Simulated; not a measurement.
This script for energies of removing a hydrogen of ClH3INSSi, SMILES N[Si](S)(Cl)I with the Python package of the program (0.2.0) holds a mistake.

`clh3inssi.xyz`
```text
8

N     0.74830    1.22110    0.41860
Si    0.04280   -0.05000   -0.43500
S    -0.86770   -1.25620    1.05470
Cl    1.59320   -1.07300   -1.37970
I    -1.63470    0.73430   -1.99890
H     1.39910    0.92440    1.05080
H    -0.00440    1.66780    0.99320
H    -1.18450   -2.22540    0.24050
```

Script `bde.py`:
```python
"""X-H bond energies of ClH3INSSi without relaxation."""

import dft as az


def single_point(molecule, charge=0, unpaired=0):
    calc = (
        molecule.calculation()
        .basis(gaussian="def2-SVPD")
        .functional("CAM-B3LYP")
    )
    if charge:
        calc = calc.charge(charge)
    if unpaired:
        calc = calc.spin("collinear", total=unpaired)
    return calc.run(cores=2, threads=1).report["free_energy_ev"]

def without(molecule, index):
    rest = az.Crystal.molecule()
    for i, site in enumerate(molecule.cartesian_sites):
        if i != index:
            rest = rest.atom(site.symbol, site.position_ang)
    return rest

mol = az.Crystal.molecule_from_extxyz("clh3inssi.xyz")

whole = single_point(mol, 0)
hydrogen = single_point(az.Crystal.molecule().atom("H", (0, 0, 0)), 0, 1)
print(f"E(molecule) = {whole:.5f} eV, E(H) = {hydrogen:.5f} eV")
for index in [6, 7]:
    radical = single_point(without(mol, index), 0, 1)
    print(f"H{index}: homolysis {96.485332 * (radical + hydrogen - whole):.1f} kJ/mol")
```

```console
$ python bde.py
Traceback (most recent call last):
  File "bde.py", line 27, in <module>
    whole = single_point(mol, 0)
  File "bde.py", line 16, in single_point
    return calc.run(cores=2, threads=1).report["free_energy_ev"]
           ~~~~~~~~^^^^^^^^^^^^^^^^^^^^
TypeError: Calculation.run() got an unexpected keyword argument 'cores'
```

Why does it end like this?

The fault: run() has no such keyword. The correction:

```diff
--- before
+++ after
@@ -15,3 +15,3 @@
         calc = calc.spin("collinear", total=unpaired)
-    return calc.run(cores=2, threads=1).report["free_energy_ev"]
+    return calc.run(threads=1).report["free_energy_ev"]
```

After the fix:

Output of `python bde.py`:
```text
E(molecule) = -40868.94947 eV, E(H) = -13.54842 eV
H6: homolysis 489.7 kJ/mol
H7: homolysis 374.7 kJ/mol
```

Total energies depend on the basis set; only differences at equal settings carry meaning. The geometry is a force-field or estimated start, not a minimum of this method, and the basis set is short of its limit. All parts are taken at fixed geometry, without zero-point energy. def2 sets replace the cores of elements past krypton by effective core potentials. The spin-orbit lowering of heavy atoms is left out. Run time: 100 s on 1 thread of Arm Neoverse V1, on a shared host, peak memory 0.93 GiB.
